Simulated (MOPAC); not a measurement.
**GeSiH4O (SMILES [SiH3][O][GeH]): PM6-D3H4**

What is the vertical ionisation energy of GeSiH4O at PM6-D3H4? 

The calculation is run with MOPAC 23.2.5.

## Step 1: The molecule

GeSiH4O has 7 atoms, charge 0, and is taken as a singlet. SMILES: `[SiH3][O][GeH]`. The shape was relaxed beforehand at PM6-D3H4. This is one conformer, not always the lowest.

Bond lengths: Si1–O2 1.743 Å, O2–Ge3 2.016 Å, Si1–H4 1.467 Å, Si1–H5 1.467 Å, Si1–H6 1.467 Å, Ge3–H7 1.553 Å. Angles: Si1–O2–Ge3 180.0°, O2–Si1–H4 109.3°, O2–Si1–H5 108.7°, O2–Si1–H6 108.6°, O2–Ge3–H7 94.5°, H4–Si1–H5 110.0°, H4–Si1–H6 110.1°, H5–Si1–H6 110.1°.

## Step 2: Vibrational wavenumbers at PM6-D3H4

The input, mol.mop:

```
FORCE THERMO PM6-D3H4 AUX(PRECISION=6) T=10M THREADS=1
GeH4OSi
[SiH3][O][GeH]
Si -0.892380 1 0.884697 1 -0.297557 1
O 0.228284 1 -0.423356 1 -0.027757 1
Ge 1.524070 1 -1.935724 1 0.284196 1
H -1.808323 1 0.522973 1 -1.384658 1
H -0.133226 1 2.086767 1 -0.660380 1
H -1.646218 1 1.117549 1 0.939562 1
H 2.383089 1 -1.151259 1 1.313312 1
```

Run with:

```console
mopac mol.mop
```

mol.out:

```text
MOPAC v23.2.5
PM6-D3H4 CALCULATION RESULTS

 *  PM6-D3H4   - CORRECT DISPERSION AND HYDROGEN BOND TERMS USING THE D3H4 METHOD
 *  FORCE      - FORCE CALCULATION SPECIFIED
 *  THREADS=1  - MULTI-THREADING NOT USED
 *  AUX        - OUTPUT AUXILIARY INFORMATION
 *  THERMO     - THERMODYNAMIC QUANTITIES TO BE CALCULATED
FORCE THERMO PM6-D3H4 AUX(PRECISION=6) T=10M THREADS=1
 GeH4OSi
 [SiH3][O][GeH]
   ATOM   CHEMICAL          X               Y               Z
  NUMBER   SYMBOL      (ANGSTROMS)     (ANGSTROMS)     (ANGSTROMS)

     1      Si         -0.89238000  *   0.88469700  *  -0.29755700  *
     2       O          0.22828400  *  -0.42335600  *  -0.02775700  *
     3      Ge          1.52407000  *  -1.93572400  *   0.28419600  *
     4       H         -1.80832300  *   0.52297300  *  -1.38465800  *
     5       H         -0.13322600  *   2.08676700  *  -0.66038000  *
     6       H         -1.64621800  *   1.11754900  *   0.93956200  *
     7       H          2.38308900  *  -1.15125900  *   1.31331200  *

          CARTESIAN COORDINATES

    NO.       ATOM           X           Y           Z

     1        Si         -0.8924      0.8847     -0.2976
     2         O          0.2283     -0.4234     -0.0278
     3        Ge          1.5241     -1.9357      0.2842
     4         H         -1.8083      0.5230     -1.3847
     5         H         -0.1332      2.0868     -0.6604
     6         H         -1.6462      1.1175      0.9396
     7         H          2.3831     -1.1513      1.3133

           Empirical Formula: H4 O Si Ge  =     7 atoms

      MOLECULAR POINT GROUP   :   C1

      RHF CALCULATION, NO. OF DOUBLY OCCUPIED LEVELS = 9

          HEAT OF FORMATION =      81.402609 KCALS/MOLE

          CARTESIAN COORDINATE DERIVATIVES

   NUMBER  ATOM         X            Y            Z

     1      Si      0.008587     0.004844     0.000196
     2       O     -0.009648     0.012493     0.003245
     3      Ge     -0.006522    -0.027734    -0.017359
     4       H      0.015309     0.003094     0.012935
     5       H     -0.010410    -0.000014    -0.003787
     6       H     -0.007209    -0.009499    -0.007908
     7       H      0.009894     0.016816     0.012678

 DIPOLE           X         Y         Z       TOTAL
 POINT-CHG.     3.406    -0.496    -0.395     3.464
 HYBRID        -0.046     1.457     1.153     1.859
 SUM            3.359     0.961     0.758     3.576

          GRADIENT NORM =   0.05244

          MOLECULAR WEIGHT =  120.71

          ROTATIONAL CONSTANTS IN CM(-1)

          A =    2.05347811   B =    0.05086780   C =    0.05050590

           PRINCIPAL MOMENTS OF INERTIA IN UNITS OF 10**(-40)*GRAM-CM**2

          A =       13.6319   B =      550.3039   C =      554.2471

          ORIENTATION OF MOLECULE IN FORCE CALCULATION

    NO.       ATOM         X         Y         Z

     1         Si      -2.5124   -0.0102   -0.0081
     2          O      -0.7689   -0.0102   -0.0081
     3         Ge       1.2469   -0.0102   -0.0081
     4          H      -2.9980   -0.9922   -0.9836
     5          H      -2.9824    1.3316   -0.3706
     6          H      -2.9802   -0.3631    1.3371
     7          H       1.3698    1.2032    0.9537

    FIRST DERIVATIVES WILL BE USED IN THE CALCULATION OF SECOND DERIVATIVES

          ESTIMATED TIME TO COMPLETE CALCULATION =        0.16 SECONDS

    FOR POINT-GROUP C1   THERE ARE   1 UNIQUE SYMMETRY FUNCTIONS.

 STEP:   1 TIME =     0.00 SECS, INTEGRAL =      0.00 TIME LEFT:    599.99
 STEP:   2 TIME =     0.00 SECS, INTEGRAL =      0.00 TIME LEFT:    599.99
 STEP:   3 TIME =     0.00 SECS, INTEGRAL =      0.01 TIME LEFT:    599.99
 STEP:   4 TIME =     0.00 SECS, INTEGRAL =      0.01 TIME LEFT:    599.98
 STEP:   5 TIME =     0.00 SECS, INTEGRAL =      0.01 TIME LEFT:    599.98
 STEP:   6 TIME =     0.00 SECS, INTEGRAL =      0.02 TIME LEFT:    599.98
 STEP:   7 TIME =     0.00 SECS, INTEGRAL =      0.02 TIME LEFT:    599.98
 STEP:   8 TIME =     0.00 SECS, INTEGRAL =      0.02 TIME LEFT:    599.98
 STEP:   9 TIME =     0.00 SECS, INTEGRAL =      0.02 TIME LEFT:    599.97
 STEP:  10 TIME =     0.00 SECS, INTEGRAL =      0.02 TIME LEFT:    599.97
 STEP:  11 TIME =     0.00 SECS, INTEGRAL =      0.03 TIME LEFT:    599.97
 STEP:  12 TIME =     0.00 SECS, INTEGRAL =      0.03 TIME LEFT:    599.97
 STEP:  13 TIME =     0.00 SECS, INTEGRAL =      0.03 TIME LEFT:    599.96
 STEP:  14 TIME =     0.00 SECS, INTEGRAL =      0.03 TIME LEFT:    599.96
 STEP:  15 TIME =     0.00 SECS, INTEGRAL =      0.04 TIME LEFT:    599.96
 STEP:  16 TIME =     0.00 SECS, INTEGRAL =      0.04 TIME LEFT:    599.96
 STEP:  17 TIME =     0.00 SECS, INTEGRAL =      0.04 TIME LEFT:    599.96
 STEP:  18 TIME =     0.00 SECS, INTEGRAL =      0.04 TIME LEFT:    599.96
 STEP:  19 TIME =     0.00 SECS, INTEGRAL =      0.04 TIME LEFT:    599.95
 STEP:  20 TIME =     0.00 SECS, INTEGRAL =      0.05 TIME LEFT:    599.95
 STEP:  21 TIME =     0.00 SECS, INTEGRAL =      0.05 TIME LEFT:    599.95

(To convert to Hartree/Bohr^2, multiply by (10^(-21) x N x a0^2)/(4.184 x 627.51) =  0.0642)

           FORCE MATRIX IN MILLIDYNES/ANGSTROM

                 Si  1       O  2      Ge  3       H  4       H  5       H  6
 ------------------------------------------------------------------------------
    Si    1   8.257657
     O    2   2.420065   3.009099
    Ge    3   0.749064   0.642034   3.179648
     H    4   2.631103   0.175826   0.027117   2.650787
     H    5   2.628574   0.182139   0.025579   0.198791   2.649834
     H    6   2.627166   0.183583   0.027342   0.197901   0.195500   2.649714
     H    7   0.016082   0.183520   2.710348   0.003316   0.003090   0.003074

                  H  7
 ------------------
     H    7   2.727938

          HEAT OF FORMATION =      81.402609 KCALS/MOLE

          ZERO POINT ENERGY      20.946 KCAL/MOL

           NORMAL COORDINATE ANALYSIS (Total motion = 1 Angstrom)

   Root No.       1         2         3         4         5         6         7         8

                 1 A       2 A       3 A       4 A       5 A       6 A       7 A       8 A

                  44.9     240.8     269.5     276.9     588.1     606.1     616.0     658.3

   x Si    1    0.0000   -0.1542    0.0078   -0.0000    0.0120   -0.0017   -0.0484    0.0564
   y Si    1   -0.0008   -0.0048   -0.0296    0.0261    0.0203    0.0241    0.0120    0.0069
   z Si    1    0.0009   -0.0038   -0.0240   -0.0323    0.0168   -0.0288    0.0110    0.0050
   x  O    2    0.0001   -0.1534    0.0075   -0.0000   -0.0197    0.0029    0.0913   -0.1258
[... 15 lines of this table left out ...]
   y  H    7   -0.2905   -0.0015   -0.0267   -0.0020    0.0145   -0.0029   -0.0203   -0.0342
   z  H    7    0.3664   -0.0001   -0.0214    0.0032    0.0137    0.0035   -0.0153   -0.0263

   Root No.       9        10        11        12        13        14        15

                 9 A      10 A      11 A      12 A      13 A      14 A      15 A

                 923.3     925.9     940.4    2134.3    2134.4    2138.5    2154.4

   x Si    1    0.0038   -0.0023   -0.0370   -0.0002    0.0001    0.0130    0.0000
   y Si    1   -0.0220   -0.0129   -0.0012   -0.0189    0.0170   -0.0002   -0.0007
   z Si    1   -0.0132    0.0212   -0.0023   -0.0154   -0.0209    0.0002   -0.0006
   x  O    2    0.0003    0.0000    0.0040    0.0000   -0.0000   -0.0022   -0.0008
[... 15 lines of this table left out ...]
   y  H    7   -0.0010   -0.0021    0.0003   -0.0088   -0.0006   -0.0002    0.7466
   z  H    7    0.0008    0.0027    0.0001   -0.0070   -0.0003   -0.0002    0.5918

           MASS-WEIGHTED COORDINATE ANALYSIS (NORMAL COORDINATES)

   Root No.       1         2         3         4         5         6         7         8

                 1 A       2 A       3 A       4 A       5 A       6 A       7 A       8 A

                  44.9     240.8     269.5     276.9     588.1     606.1     616.0     658.3

   x Si    1    0.0002   -0.5950    0.0484   -0.0001    0.1184   -0.0134   -0.3821    0.3505
   y Si    1   -0.0080   -0.0186   -0.1830    0.1390    0.2008    0.1938    0.0950    0.0428
   z Si    1    0.0085   -0.0145   -0.1480   -0.1716    0.1660   -0.2313    0.0870    0.0309
   x  O    2    0.0007   -0.4468    0.0349   -0.0001   -0.1466    0.0175    0.5438   -0.5900
[... 15 lines of this table left out ...]
   y  H    7   -0.5196   -0.0011   -0.0312   -0.0020    0.0272   -0.0044   -0.0304   -0.0403
   z  H    7    0.6555   -0.0001   -0.0250    0.0032    0.0255    0.0053   -0.0228   -0.0309

   Root No.       9        10        11        12        13        14        15

                 9 A      10 A      11 A      12 A      13 A      14 A      15 A

                 923.3     925.9     940.4    2134.3    2134.4    2138.5    2154.4

   x Si    1    0.0325   -0.0202   -0.3347   -0.0013    0.0009    0.1199    0.0003
   y Si    1   -0.1869   -0.1127   -0.0111   -0.1643    0.1340   -0.0014   -0.0037
   z Si    1   -0.1127    0.1856   -0.0211   -0.1340   -0.1645    0.0016   -0.0032
   x  O    2    0.0016    0.0003    0.0276    0.0000   -0.0002   -0.0152   -0.0031
[... 15 lines of this table left out ...]
   y  H    7   -0.0017   -0.0035    0.0006   -0.0145   -0.0008   -0.0003    0.7753
   z  H    7    0.0012    0.0045    0.0003   -0.0116   -0.0004   -0.0003    0.6145

          DESCRIPTION OF VIBRATIONS

 VIBRATION          1    1A          ATOM PAIR     ENERGY CONTRIBUTION    RADIAL
 FREQUENCY            44.85         Si1 -- H 4         +33.8% (506.2%)      0.0%
 TRANSITION DIPOLE   0.3387         Si1 -- H 6         +32.6% (497.2%)      0.1%
 TRAVEL (Ang.)       0.0000         Si1 -- H 5         +32.6% (497.1%)      0.1%
 REDUCED MASS        0.5281         Ge3 -- H 7          +0.8% ( 78.8%)      0.0%
 EFFECTIVE MASS      1.7288
 FORCE CONSTANT      0.0006

 VIBRATION          2    2A          ATOM PAIR     ENERGY CONTRIBUTION    RADIAL
 FREQUENCY           240.78         Si1 -- H 5         +21.0% (123.1%)     10.2%
 TRANSITION DIPOLE   3.0461         Si1 -- H 6         +21.0% (123.1%)     10.5%
 TRAVEL (Ang.)       0.1365         Si1 -- H 4         +20.8% (122.5%)     13.2%
 REDUCED MASS       15.0385         O 2 -- Ge3         +18.1% (114.2%)     99.2%
 EFFECTIVE MASS     57.2340         Si1 -- O 2         +16.8% (110.1%)     68.8%
 FORCE CONSTANT      0.5137

 VIBRATION          3    3A          ATOM PAIR     ENERGY CONTRIBUTION    RADIAL
 FREQUENCY           269.46         Si1 -- O 2         +36.6% (124.2%)      0.0%
 TRANSITION DIPOLE   0.4154         O 2 -- Ge3         +27.3% (107.3%)      1.1%
 TRAVEL (Ang.)       0.1783         Si1 -- H 4         +15.2% ( 80.1%)     44.4%
 REDUCED MASS        7.8719         Si1 -- H 5          +8.9% ( 61.2%)     29.3%
 EFFECTIVE MASS     27.8522
 FORCE CONSTANT      0.3368

 VIBRATION          4    4A          ATOM PAIR     ENERGY CONTRIBUTION    RADIAL
 FREQUENCY           276.88         Si1 -- O 2         +37.7% (118.6%)      0.0%
 TRANSITION DIPOLE   0.4245         O 2 -- Ge3         +27.2% (100.7%)      0.0%
 TRAVEL (Ang.)       0.1692         Si1 -- H 6         +15.9% ( 77.0%)     31.0%
 REDUCED MASS        8.5072         Si1 -- H 5         +13.7% ( 71.4%)     30.5%
 EFFECTIVE MASS     24.0486
 FORCE CONSTANT      0.3843

 VIBRATION          5    5A          ATOM PAIR     ENERGY CONTRIBUTION    RADIAL
 FREQUENCY           588.13         Si1 -- H 4         +41.6% ( 80.5%)     11.2%
 TRANSITION DIPOLE   0.6977         Si1 -- H 5         +19.7% ( 55.3%)      2.1%
 TRAVEL (Ang.)       0.4739         Ge3 -- H 7         +15.1% ( 48.4%)      0.4%
 REDUCED MASS        0.5105         Si1 -- H 6         +13.4% ( 45.7%)      1.2%
 EFFECTIVE MASS      4.0080
 FORCE CONSTANT      0.1040

 VIBRATION          6    6A          ATOM PAIR     ENERGY CONTRIBUTION    RADIAL
 FREQUENCY           606.14         Si1 -- H 6         +43.9% ( 81.0%)      6.8%
 TRANSITION DIPOLE   0.7329         Si1 -- H 5         +37.0% ( 74.3%)      7.2%
 TRAVEL (Ang.)       0.3824         Si1 -- O 2          +9.1% ( 36.9%)      0.2%
 REDUCED MASS        0.7606         Si1 -- H 4          +7.8% ( 34.0%)      0.3%
 EFFECTIVE MASS      4.5566
 FORCE CONSTANT      0.1646

 VIBRATION          7    7A          ATOM PAIR     ENERGY CONTRIBUTION    RADIAL
 FREQUENCY           615.96         Si1 -- O 2         +34.7% ( 75.0%)     85.1%
 TRANSITION DIPOLE   2.2064         Ge3 -- H 7         +18.9% ( 55.4%)      0.9%
 TRAVEL (Ang.)       0.1927         Si1 -- H 4         +15.7% ( 50.5%)      0.0%
 REDUCED MASS        2.9488         O 2 -- Ge3         +14.7% ( 48.9%)     77.0%
 EFFECTIVE MASS     11.8044
 FORCE CONSTANT      0.6592

 VIBRATION          8    8A          ATOM PAIR     ENERGY CONTRIBUTION    RADIAL
 FREQUENCY           658.25         Si1 -- O 2         +36.5% ( 70.7%)     93.2%
 TRANSITION DIPOLE   2.0314         Ge3 -- H 7         +28.2% ( 62.1%)      0.9%
 TRAVEL (Ang.)       0.1832         O 2 -- Ge3         +17.8% ( 49.3%)     79.4%
 REDUCED MASS        3.0527         Si1 -- H 4          +6.0% ( 28.7%)     58.6%
 EFFECTIVE MASS     10.6600
 FORCE CONSTANT      0.7793

 VIBRATION          9    9A          ATOM PAIR     ENERGY CONTRIBUTION    RADIAL
 FREQUENCY           923.26         Si1 -- H 6         +57.5% ( 64.0%)      0.4%
 TRANSITION DIPOLE   0.7890         Si1 -- H 5         +34.8% ( 49.8%)      3.1%
 TRAVEL (Ang.)       0.3809         Si1 -- H 4          +5.3% ( 19.4%)     32.5%
 REDUCED MASS        0.5035         Si1 -- O 2          +2.4% ( 13.2%)      1.4%
 EFFECTIVE MASS      1.7498
 FORCE CONSTANT      0.2529

 VIBRATION         10   10A          ATOM PAIR     ENERGY CONTRIBUTION    RADIAL
 FREQUENCY           925.93         Si1 -- H 4         +57.7% ( 63.9%)      0.1%
 TRANSITION DIPOLE   0.7785         Si1 -- H 5         +30.6% ( 46.5%)      3.2%
 TRAVEL (Ang.)       0.3900         Si1 -- H 6          +9.3% ( 25.7%)     22.1%
 REDUCED MASS        0.4788         Si1 -- O 2          +2.4% ( 13.0%)      0.6%
 EFFECTIVE MASS      1.7330
 FORCE CONSTANT      0.2419

 VIBRATION         11   11A          ATOM PAIR     ENERGY CONTRIBUTION    RADIAL
 FREQUENCY           940.41         Si1 -- H 4         +32.9% ( 51.5%)      1.3%
 TRANSITION DIPOLE   1.6749         Si1 -- H 5         +31.6% ( 50.5%)      0.7%
 TRAVEL (Ang.)       0.3399         Si1 -- H 6         +30.2% ( 49.3%)      0.6%
 REDUCED MASS        0.6208         Si1 -- O 2          +5.2% ( 20.5%)     99.4%
 EFFECTIVE MASS      2.7580
 FORCE CONSTANT      0.3235

 VIBRATION         12   12A          ATOM PAIR     ENERGY CONTRIBUTION    RADIAL
 FREQUENCY          2134.31         Si1 -- H 4         +65.3% ( 81.6%)     99.5%
 TRANSITION DIPOLE   0.1616         Si1 -- H 5         +22.8% ( 48.2%)     92.2%
 TRAVEL (Ang.)       0.2481         Si1 -- H 6         +11.6% ( 34.4%)     83.1%
 REDUCED MASS        0.5133         Si1 -- O 2          +0.3% (  5.3%)      0.0%
 EFFECTIVE MASS      1.4469
 FORCE CONSTANT      1.3777

 VIBRATION         13   13A          ATOM PAIR     ENERGY CONTRIBUTION    RADIAL
 FREQUENCY          2134.45         Si1 -- H 6         +55.8% ( 75.4%)     98.7%
 TRANSITION DIPOLE   0.1984         Si1 -- H 5         +43.1% ( 66.2%)     97.4%
 TRAVEL (Ang.)       0.2467         Si1 -- H 4          +0.8% (  9.1%)     17.0%
 REDUCED MASS        0.5192         Si1 -- O 2          +0.3% (  5.3%)      0.0%
 EFFECTIVE MASS      1.4478
 FORCE CONSTANT      1.3937

 VIBRATION         14   14A          ATOM PAIR     ENERGY CONTRIBUTION    RADIAL
 FREQUENCY          2138.46         Si1 -- H 5         +33.9% ( 57.7%)     96.4%
 TRANSITION DIPOLE   0.0109         Si1 -- H 4         +33.7% ( 57.5%)     96.4%
 TRAVEL (Ang.)       0.3081         Si1 -- H 6         +32.3% ( 56.2%)     96.1%
 REDUCED MASS        0.3322         Si1 -- O 2          +0.1% (  3.3%)    100.0%
 EFFECTIVE MASS      1.1526
 FORCE CONSTANT      0.8950

 VIBRATION         15   15A          ATOM PAIR     ENERGY CONTRIBUTION    RADIAL
 FREQUENCY          2154.36         Ge3 -- H 7         +99.9% (100.0%)    100.0%
 TRANSITION DIPOLE   1.1002
 TRAVEL (Ang.)       0.1775
 REDUCED MASS        0.9934
 EFFECTIVE MASS      1.2240
 FORCE CONSTANT      2.7164

      SYMMETRY NUMBER FOR POINT-GROUP C1  =  1

          SYSTEM IS A GROUND STATE

 [SiH3][O][GeH]
 GeH4OSi

          MOLECULE IS NOT LINEAR

          THERE ARE 15 GENUINE VIBRATIONS IN THIS SYSTEM
          THIS THERMODYNAMICS CALCULATION IS LIMITED TO
          MOLECULES WHICH HAVE NO INTERNAL ROTATIONS

                    CALCULATED THERMODYNAMIC PROPERTIES
                                          *
   TEMP. (K)   PARTITION FUNCTION   H.O.F.    ENTHALPY  HEAT CAPACITY ENTROPY
                                   KCAL/MOL   CAL/MOLE    CAL/K/MOL  CAL/K/MOL

 298.00  VIB.     0.1778D+02                  1884.4291    12.5925    12.0430
         ROT.     0.7274D+05                   888.2803     2.9808    25.2268
         INT.     0.1293D+07                  2772.7094    15.5733    37.2699
         TRA.     0.1282D+28                  1480.4672     4.9680    40.2767
         TOT.                       81.403    4253.1766    20.5414    77.5466

[... 123 lines of this table left out ...]
         TRA.     0.1994D+28                  1987.2043     4.9680    41.7392
         TOT.                       83.660    6510.7524    23.5650    84.0402

   *: NOTE: HEATS OF FORMATION ARE RELATIVE TO THE
            ELEMENTS IN THEIR STANDARD STATE AT 298K
              (=  Standard Enthalpy of Formation).

            Hvib:  Zero-point energy is not included.
                   frequencies of less than zero cm-1 are not included.
            Hrot = (3/2)RT
            Htra = (3/2)RT + pV = (5/2)RT

            Heat capacity is Cp, not Cv

           FORCE CONSTANT IN CARTESIAN COORDINATES (Millidynes/A)

    ATOM   CHEMICAL       X               Y               Z
   NUMBER   SYMBOL  FORCE CONSTANT  FORCE CONSTANT  FORCE CONSTANT

      1      Si        4.968638        4.659030        4.669232
      2       O        2.677589        0.979655        0.962938
      3      Ge        1.114914        1.884463        1.241590
      4       H        0.548903        1.339487        1.325604
      5       H        0.533305        2.235089        0.449701
      6       H        0.531088        0.442022        2.244194
      7       H        0.242285        1.658394        1.042140

 *                    *
 * JOB ENDED NORMALLY *
 *                    *

 TOTAL JOB TIME:             0.06 SECONDS

 == MOPAC DONE ==
```

Run time: 0.08 s. Hardware: 1 thread of Intel Xeon 6975P-C (Granite Rapids), shared host.

[end of part 1 of 2]
